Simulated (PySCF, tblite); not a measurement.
**C4H14BN3: geometry, infrared bands and NMR shifts**

Wanted: the infrared bands and NMR shifts of C4H14BN3 (`C[N@@H+]([BH2-]N)[C@H]1C[C@@H]1N`), by calculation.

Programs: tblite 0.8.0 and PySCF 2.14.0, with density-fitted response routines of our own. Each step states its level of theory. These are calculated values for one molecule in the gas phase, unless marked as measured. Atoms count from 0, in the outputs and in this text.

### 1 Starting geometry

22 atoms, charge 0, multiplicity 1; geometry from: force field or distance geometry start.

Bonds of the start (Å): C0–N1 1.43, N1–B2 1.54, B2–N3 1.51, N1–C4 1.43, C4–C5 1.50, C5–C6 1.50, C6–N7 1.46, C6–C4 1.52, C0–H8 1.11, C0–H9 1.11, C0–H10 1.11, N1–H11 1.06, B2–H12 1.18, B2–H13 1.19, N3–H14 1.04, N3–H15 1.05, C4–H16 1.12, C5–H17 1.11, C5–H18 1.11, C6–H19 1.12, N7–H20 1.04, N7–H21 1.05.

### 2 Geometry optimisation with GFN2-xTB

What the job is given:

```
{"job": {"kind": "relax", "xc": "GFN2-xTB", "basis": "xTB"}, "charge": 0, "multiplicity": 1}
C     -1.237400     1.422100     0.074200
N     -0.516300     0.213500     0.304500
B     -1.323100    -1.057400     0.003800
N     -2.424400    -1.313800     1.010000
C      0.608600     0.171600    -0.574100
C      1.584300     1.300600    -0.669800
C      1.943300     0.098500     0.152600
N      2.805800    -0.936200    -0.398100
H     -0.639100     2.094200    -0.581700
H     -2.231400     1.274100    -0.396200
H     -1.423800     1.958000     1.023700
H     -0.219200     0.133000     1.321600
H     -1.713400    -0.996900    -1.104600
H     -0.548000    -1.963400     0.055500
H     -3.060500    -0.511700     1.177300
H     -2.919900    -2.195100     0.732000
H      0.511400    -0.425100    -1.518100
H      2.098600     1.385400    -1.645400
H      1.451600     2.229500    -0.073800
H      1.925500     0.221600     1.263100
H      3.120300    -1.506400     0.415100
H      2.196600    -1.576800    -0.973300
```

Launch:

```console
$ OMP_NUM_THREADS=1 python probes_run.py task.json out
```

This one command runs all jobs of the session in turn.

The program printed:

```text
step      E/eV     max force
  0    -697.38582    2.466
  1    -697.74095    1.207
  2    -697.92193    0.732
  3    -698.00782    0.571
  4    -698.06245    0.422
  5    -698.09312    0.398
  6    -698.12885    0.397
  7    -698.16183    0.392
  8    -698.19487    0.373
  9    -698.21917    0.304
 10    -698.23506    0.206
 11    -698.24665    0.236
 12    -698.25843    0.292
 13    -698.27113    0.251
 14    -698.28318    0.246
 15    -698.29365    0.220
 16    -698.30303    0.236
 17    -698.31234    0.245
 18    -698.32175    0.196
 19    -698.33128    0.188
 20    -698.34225    0.214
 21    -698.35645    0.305
 22    -698.37204    0.278
 23    -698.38480    0.254
 24    -698.37948    0.858
 25    -698.39857    0.197
 26    -698.40361    0.189
 27    -698.42060    0.248
 28    -698.42689    0.299
 29    -698.43746    0.285
 30    -698.44568    0.207
 31    -698.45313    0.324
 32    -698.45935    0.260
 33    -698.46531    0.283
 34    -698.47294    0.206
 35    -698.48017    0.186
 36    -698.48668    0.187
 37    -698.49291    0.176
 38    -698.49391    0.550
 39    -698.50284    0.163
 40    -698.50780    0.157
 41    -698.51785    0.150
 42    -698.52094    0.162
 43    -698.52643    0.149
 44    -698.53098    0.157
 45    -698.53531    0.170
 46    -698.53820    0.171
 47    -698.54168    0.146
 48    -698.54525    0.117
 49    -698.54860    0.150
 50    -698.55402    0.158
 51    -698.56017    0.177
 52    -698.56653    0.175
 53    -698.57119    0.253
 54    -698.57289    0.371
 55    -698.58128    0.171
 56    -698.58714    0.149
 57    -698.59921    0.175
 58    -698.60363    0.193
 59    -698.61195    0.191
 60    -698.61956    0.166
 61    -698.62743    0.236
 62    -698.63398    0.256
 63    -698.63432    0.495
 64    -698.64441    0.128
 65    -698.64773    0.118
 66    -698.65288    0.135
 67    -698.65593    0.153
 68    -698.66067    0.145
 69    -698.66419    0.117
 70    -698.66718    0.131
 71    -698.67012    0.121
 72    -698.67308    0.124
 73    -698.67572    0.116
 74    -698.67802    0.135
 75    -698.68068    0.137
 76    -698.68358    0.168
 77    -698.68708    0.145
 78    -698.68989    0.117
 79    -698.69240    0.114
 80    -698.69451    0.118
 81    -698.69674    0.121
 82    -698.69871    0.106
 83    -698.70052    0.083
 84    -698.70178    0.082
 85    -698.70316    0.068
 86    -698.70466    0.079
 87    -698.70604    0.075
 88    -698.70702    0.067
 89    -698.70780    0.068
 90    -698.70861    0.069
 91    -698.70946    0.065
 92    -698.71012    0.064
 93    -698.71059    0.065
 94    -698.71101    0.060
 95    -698.71140    0.072
 96    -698.71170    0.029
 97    -698.71187    0.027
 98    -698.71198    0.028
 99    -698.71212    0.032
100    -698.71231    0.030
101    -698.71249    0.032
102    -698.71267    0.030
103    -698.71287    0.026
104    -698.71308    0.029
105    -698.71327    0.030
106    -698.71340    0.025
107    -698.71348    0.023
108    -698.71355    0.019
109    -698.71362    0.017
110    -698.71368    0.019
111    -698.71374    0.014
112    -698.71378    0.013
113    -698.71382    0.013
114    -698.71385    0.012
115    -698.71388    0.011
116    -698.71391    0.011
117    -698.71395    0.012
118    -698.71399    0.012
119    -698.71402    0.012
120    -698.71405    0.014
121    -698.71409    0.014
122    -698.71413    0.019
123    -698.71419    0.018
124    -698.71425    0.020
125    -698.71432    0.019
126    -698.71439    0.016
127    -698.71445    0.015
128    -698.71450    0.015
129    -698.71454    0.012
130    -698.71458    0.011
131    -698.71461    0.014
132    -698.71465    0.014
133    -698.71469    0.013
134    -698.71472    0.013
135    -698.71476    0.012
136    -698.71479    0.010
137    -698.71481    0.011
138    -698.71484    0.011
139    -698.71486    0.010
```

Relaxation path: (not every step is listed)

| step | energy from step 0 (eV) | largest force (eV/Å) |
| --- | --- | --- |
| 0 | 0.0000 | 2.4657 |
| 1 | -0.3551 | 1.2070 |
| 2 | -0.5361 | 0.7319 |
| 3 | -0.6220 | 0.5707 |
| 4 | -0.6766 | 0.4221 |
| 5 | -0.7073 | 0.3979 |
| 6 | -0.7430 | 0.3969 |
| 7 | -0.7760 | 0.3924 |
| 8 | -0.8091 | 0.3731 |
| 20 | -0.9564 | 0.2143 |
| 32 | -1.0735 | 0.2600 |
| 44 | -1.1452 | 0.1571 |
| 56 | -1.2013 | 0.1487 |
| 68 | -1.2749 | 0.1448 |
| 80 | -1.3087 | 0.1183 |
| 92 | -1.3243 | 0.0636 |
| 104 | -1.3273 | 0.0285 |
| 116 | -1.3281 | 0.0108 |
| 128 | -1.3287 | 0.0147 |
| 134 | -1.3289 | 0.0129 |
| 135 | -1.3289 | 0.0117 |
| 136 | -1.3290 | 0.0099 |
| 137 | -1.3290 | 0.0108 |
| 138 | -1.3290 | 0.0109 |
| 139 | -1.3290 | 0.0100 |

Close pairs (by a distance rule), those that changed most:

| bond | before (Å) | after (Å) | change (Å) |
| --- | --- | --- | --- |
| N1–B2 | 1.535 | 1.727 | +0.192 |
| N1–H11 | 1.063 | 1.016 | -0.047 |
| N7–H21 | 1.055 | 1.014 | -0.041 |
| N3–H15 | 1.049 | 1.008 | -0.041 |
| C4–H16 | 1.121 | 1.084 | -0.037 |
| C6–H19 | 1.117 | 1.085 | -0.033 |
| C0–N1 | 1.426 | 1.458 | +0.032 |
| C5–H18 | 1.112 | 1.080 | -0.032 |

The final coordinates are the input of the step that follows.

### 3 Infrared spectrum with GFN2-xTB

What the job is given:

```
{"job": {"kind": "ir", "xc": "GFN2-xTB", "basis": "xTB"}, "charge": 0, "multiplicity": 1}
C     -1.413221     1.423404    -0.254806
N     -0.552576     0.332965     0.189124
B     -1.411693    -1.165635     0.193942
N     -2.503768    -0.910786     1.173157
C      0.678997     0.257771    -0.550170
C      1.802247     1.233155    -0.294756
C      1.949592    -0.201651     0.117963
N      2.901637    -1.050605    -0.524020
H     -0.933596     2.397166    -0.128553
H     -1.654253     1.274907    -1.305631
H     -2.332495     1.378149     0.324296
H     -0.356488     0.456194     1.178421
H     -1.758649    -1.290670    -0.939674
H     -0.573016    -1.939112     0.551009
H     -3.444709    -0.986986     0.821776
H     -2.449495    -1.417817     2.042698
H      0.507688    -0.051673    -1.574778
H      2.371193     1.585028    -1.141899
H      1.679339     1.974399     0.480663
H      1.887391    -0.417267     1.179054
H      2.629486    -2.023222    -0.425906
H      2.965981    -0.838326    -1.513545
```

The program printed:

```text
mode    cm-1     km/mol
  1      66.5      0.54
  2      74.1      5.58
  3     108.7      5.90
  4     190.6      9.14
  5     211.9     14.79
  6     239.9     13.18
  7     248.9     31.46
  8     260.0      9.03
  9     283.6     25.17
 10     305.1      9.44
 11     394.1     54.79
 12     444.6     14.56
 13     447.2     20.43
 14     500.3     45.22
 15     683.0    174.91
 16     767.8     12.30
 17     846.3     30.13
 18     851.5     29.57
 19     905.1     19.14
 20     921.9     17.81
 21     938.7     82.05
 22     979.1    173.85
 23     993.0     25.58
 24    1011.0     16.63
 25    1025.4     63.15
 26    1043.4      0.64
 27    1060.1     25.55
 28    1075.6    246.38
 29    1083.3     22.30
 30    1088.6     47.37
 31    1118.3     19.09
 32    1136.7     15.86
 33    1149.5     16.81
 34    1220.8      6.56
 35    1225.6     34.62
 36    1233.1    101.90
 37    1240.6     21.72
 38    1283.8      7.03
 39    1362.9     66.87
 40    1391.7      3.23
 41    1409.5      6.68
 42    1466.0      7.69
 43    1473.5     11.62
 44    1482.2     16.84
 45    1549.8     44.05
 46    1599.7     25.70
 47    2395.5    291.30
 48    2431.1    228.52
 49    2967.2     50.39
 50    3032.2     11.70
 51    3035.4     10.02
 52    3042.0      9.66
 53    3044.8     28.67
 54    3087.8     22.30
 55    3102.6     28.71
 56    3360.0      1.16
 57    3386.2      6.51
 58    3422.0      3.91
 59    3478.9     17.46
 60    3500.5     20.24
```

Which atoms move in the most intense modes:

| cm⁻¹ | km/mol | atoms |
| --- | --- | --- |
| 683 | 174.9 | B2 25 %, H14 19 %, H15 17 %, N3 15 % |
| 939 | 82.0 | H21 31 %, H18 11 % |
| 979 | 173.8 | C6 18 %, C4 17 %, C5 15 %, H20 12 % |
| 1076 | 246.4 | H12 39 %, H13 24 % |
| 1233 | 101.9 | H13 38 %, H12 37 %, B2 15 % |
| 1363 | 66.9 | H11 36 %, C6 15 %, H19 14 % |
| 2396 | 291.3 | H13 89 % |
| 2431 | 228.5 | H12 90 % |

### 4 Shielding tensors: PBE0/pcSseg-1

Settings changed since step 3:

```diff
@@ -1,2 +1,2 @@
-{"job": {"kind": "ir", "xc": "GFN2-xTB", "basis": "xTB"}, "charge": 0, "multiplicity": 1}
+{"job": {"kind": "nmr", "xc": "PBE0", "basis": "pcSseg-1"}, "charge": 0, "multiplicity": 1}
 C     -1.413221     1.423404    -0.254806
```

Level: GIAO PBE0/pcSseg-1 NMR shielding, non-relativistic, gas phase.

The program printed:

```text
coarse grid: 17296 points
cycle   1  E = -349.3516521163  dE =  9.869e-01  |g| = 5.974e-01  |ddm| = 3.987e+00
cycle   2  E = -349.3220288094  dE =  2.962e-02  |g| = 7.322e-01  |ddm| = 1.261e+00
cycle   3  E = -349.4415872706  dE = -1.196e-01  |g| = 8.735e-02  |ddm| = 6.990e-01
cycle   4  E = -349.4431214021  dE = -1.534e-03  |g| = 3.107e-02  |ddm| = 1.055e-01
cycle   5  E = -349.4433495733  dE = -2.282e-04  |g| = 6.886e-03  |ddm| = 3.676e-02
cycle   6  E = -349.4433588820  dE = -9.309e-06  |g| = 2.932e-03  |ddm| = 8.688e-03
final grid: 164224 points
cycle   7  E = -349.4824430756  dE = -6.255e-05  |g| = 1.204e-02  |ddm| = 4.257e-02
cycle   8  E = -349.4824270619  dE =  1.601e-05  |g| = 1.495e-02  |ddm| = 2.434e-02
cycle   9  E = -349.4824769193  dE = -4.986e-05  |g| = 1.079e-03  |ddm| = 1.329e-02
cycle  10  E = -349.4824771617  dE = -2.424e-07  |g| = 2.834e-04  |ddm| = 9.961e-04
cycle  11  E = -349.4824771779  dE = -1.619e-08  |g| = 6.493e-05  |ddm| = 2.646e-04
cycle  12  E = -349.4824771787  dE = -8.237e-10  |g| = 2.713e-05  |ddm| = 8.097e-05
converged SCF energy = -349.4824771787

GIAO shielding tensors (ppm)
atom      isotropic    diamagn.    paramagn.     s11        s22        s33       span
  0 C      151.146     247.516     -96.370    131.486    138.977    182.974     51.488
  1 N      178.843     322.610    -143.767    127.938    181.360    227.230     99.292
  2 B      106.213     191.814     -85.601     83.366    105.769    129.503     46.138
  3 N      244.601     311.610     -67.009    227.417    241.038    265.347     37.930
  4 C      143.547     247.270    -103.723    104.684    123.399    202.559     97.875
  5 C      172.956     256.443     -83.486    146.619    164.554    207.696     61.077
  6 C      148.613     251.373    -102.760    106.713    141.411    197.716     91.004
  7 N      222.418     314.462     -92.044    181.545    232.580    253.128     71.583
  8 H       29.652      30.616      -0.964     24.536     28.551     35.869     11.332
  9 H       29.957      30.929      -0.972     26.586     27.167     36.118      9.531
 10 H       27.854      30.257      -2.403     21.891     28.507     33.165     11.274
 11 H       31.317      36.827      -5.510     25.111     31.427     37.412     12.301
 12 H       29.239      33.444      -4.205     25.233     29.941     32.543      7.310
 13 H       28.668      34.019      -5.351     23.817     29.602     32.584      8.767
 14 H       31.261      30.251       1.010     24.216     27.593     41.975     17.758
 15 H       31.435      30.791       0.643     23.790     28.041     42.473     18.683
 16 H       30.382      34.097      -3.715     23.997     30.854     36.294     12.297
 17 H       31.238      32.445      -1.208     25.978     27.849     39.886     13.908
 18 H       31.103      32.912      -1.809     26.211     28.137     38.961     12.750
 19 H       29.460      32.744      -3.284     23.612     29.565     35.204     11.592
 20 H       30.168      31.774      -1.606     22.735     27.948     39.822     17.087
 21 H       31.843      31.789       0.054     24.798     29.987     40.743     15.944
```

It took 67 s on 1 thread of Arm Neoverse V1, shared host; peak memory 0.91 GiB.

Shifts follow as δ = σ(reference) − σ, with reference shieldings (ppm) from runs at the same level and on the same kind of geometry: ¹H TMS 31.72, ¹³C TMS 186.9, ¹⁵N NH3 267.7, ¹¹B BF3·OEt2 100.1. The references are single molecules in the gas phase, so shifts against H2O, NH3, PH3, H3PO4 or CFCl3 are not on the usual liquid scales and can be off by tens of ppm. Atoms listed in one row are averaged.

```csv
atoms,environment,σ (ppm),δ (ppm),δ scaled to CDCl3
C4,three-membered-ring carbon,143.5,43.4,40.4
C6,three-membered-ring carbon,148.6,38.3,35.5
C0,methyl carbon bonded to N,151.1,35.8,33.0
C5,three-membered-ring carbon,173.0,14.0,11.7
H13,hydrogen on a boron bonded to 2 N,28.67,3.05,–
"H8, H9, H10",hydrogen on a methyl carbon bonded to N,29.15,2.56,2.52
H12,hydrogen on a boron bonded to 2 N,29.24,2.48,–
H19,hydrogen on a three-membered-ring carbon,29.46,2.26,2.23
H16,hydrogen on a three-membered-ring carbon,30.38,1.34,1.36
"H20, H21",hydrogen on an amine nitrogen,31.01,0.71,–
H18,hydrogen on a three-membered-ring carbon,31.10,0.61,0.68
H17,hydrogen on a three-membered-ring carbon,31.24,0.48,0.56
H11,hydrogen on a donor nitrogen of a Lewis adduct,31.32,0.40,–
"H14, H15",hydrogen on a nitrogen bonded to B,31.35,0.37,–
N1,donor nitrogen of a Lewis adduct,178.8,88.9,–
N7,amine nitrogen,222.4,45.3,–
N3,"nitrogen bonded to B, 2 H",244.6,23.1,–
B2,"boron bonded to 2 N, 2 H",106.2,-6.1,–
```

The scaled column applies a straight-line fit of computed shieldings to shifts measured in CDCl3 (root-mean-square error 0.16 ppm for H, 1.9 ppm for C).

The run also stored atomic charges by several schemes (e):

| atoms | Mulliken | IAO | Hirshfeld | ESP fit |
| --- | --- | --- | --- | --- |
| C0 | -0.09 | -0.31 | -0.06 | -0.32 |
| N1 | -0.47 | -0.16 | -0.01 | 0.14 |
| B2 | 0.12 | -0.12 | 0.00 | 0.34 |
| N3 | -0.57 | -0.67 | -0.31 | -1.13 |
| C4 | -0.04 | -0.07 | 0.01 | -0.34 |
| C5 | -0.14 | -0.32 | -0.10 | -0.43 |
| C6 | -0.06 | -0.01 | 0.01 | 0.32 |
| N7 | -0.39 | -0.56 | -0.23 | -0.96 |

Mayer bond orders: C0–N1 0.94, N1–B2 0.50, B2–N3 1.03, N1–C4 0.91, C4–C5 0.94, C5–C6 0.94, C6–N7 1.08, C6–C4 0.92.

Ring of atoms C4, C5, C6: NICS(0) -39.2, NICS(1) -8.3, NICS(1)zz -18.7 ppm (means of both faces).

In rings of three or four atoms NICS is ruled by the nearby σ bonds, so it says little on aromaticity.

Orbitals, density, ELF and potential are computed afterwards from the orbital file.

Frontier orbitals at PBE0/pcSseg-1, with the share of their density that lies nearest to each atom:

```
orbital  energy (eV)                                     lies on
   HOMO        -6.05    N3 58 %; H14, H15 about 8 % each; N1 6 %
   LUMO         1.10  H11 27 %; H18, H19 about 17 % each; H8 8 %
```

ELF in a plane through or near 11 of the atoms.

Ten even steps from '0' (0.00) to '9' (1.00):
```
0000000000000000000000000000
0000000000000000000000000000
0000000000000000000000000000
0000000000000179710000000000
0000000110000499930000000000
0000005873100299945750000000
0000049998541058279994000000
0000049998674025379991000000
0000002674586677845300000000
0000000024522862810233310000
0000112234686578925668980000
0000478578575113118679992000
0001688246210079717877870000
0000567898200499953553210000
0000114999500799950121000000
0000002899300699930000000000
0000000021000035400000000000
0000000000000000000000000000
0000000000000000000000000000
0000000000000000000000000000
```
The map spans 12.4 Å across and 10.1 Å up, centred on the molecule. Atoms in the plane (x, y in Å): C0 (1.2, 1.6), N1 (0.6, 0.3), B2 (1.5, -1.0), C4 (-0.8, 0.3), N7 (-2.9, -1.2), H8 (0.7, 2.5), H10 (2.3, 1.5), H13 (0.8, -1.9), H14 (3.6, -0.8), H17 (-2.7, 1.5), H20 (-2.5, -2.2).

log10 of the density (e/Å³) in the same plane.

Ten even steps from '0' (-4.0) to '9' (1.2):
```
0000000000000000000000000000
0000000000000001100000000000
0000000000000122221000000000
0000001122222344433210000000
0000012344333466654432000000
0000134555544567766543100000
0000245677665567887754210000
0000245788776667988754210000
0000235677887788876654320000
0001344567789889865665542000
0002456677787778767777653100
0013567887776666788888753100
0013568987655567777777653100
0002467887544568766665542000
0001345676533466655444320000
0000234555423445544333210000
0000012333211233332110000000
0000000000000111111000000000
0000000000000000000000000000
0000000000000000000000000000
```
The map spans 12.4 Å across and 10.1 Å up, centred on the molecule. Atoms in the plane (x, y in Å): C0 (1.2, 1.6), N1 (0.6, 0.3), B2 (1.5, -1.0), C4 (-0.8, 0.3), N7 (-2.9, -1.2), H8 (0.7, 2.5), H10 (2.3, 1.5), H13 (0.8, -1.9), H14 (3.6, -0.8), H17 (-2.7, 1.5), H20 (-2.5, -2.2).

On the surface of density 0.002 e/bohr³ the electrostatic potential runs from -1.54 V near N7 to 1.77 V near H11.

### 5 Results

| quantity | value |
| --- | --- |
| strongest single infrared mode (GFN2-xTB) | 2396 cm⁻¹, 291 km/mol |
| zero-point energy (GFN2-xTB) | 119.6 kcal/mol |
| ¹³C shifts against TMS (PBE0/pcSseg-1) | 43.4, 38.3, 35.8, 14.0 ppm |
| ¹H shifts against TMS (PBE0/pcSseg-1, means over atoms taken as alike) | 3.05, 2.56, 2.48, 2.26, 1.34, 0.71, 0.61, 0.48, 0.40, 0.37 ppm |
| ¹⁵N shifts against NH3 (PBE0/pcSseg-1) | 88.9, 45.3, 23.1 ppm |
| ¹¹B shifts against BF3·OEt2 (PBE0/pcSseg-1) | -6.1 ppm |
| surface potential, least and greatest | -1.54 V and 1.77 V |

In words: Relaxing lowered the energy by 1.329 eV in 139 steps; the close pair that moved most is N1–B2, from 1.535 to 1.727 Å. All 60 modes are real, so the xTB geometry is a minimum. The strongest single mode, at 2396 cm⁻¹, moves mainly H13. Unscaled tight-binding wavenumbers are off by several per cent, some by more. Its intensities can rank the bands wrongly.
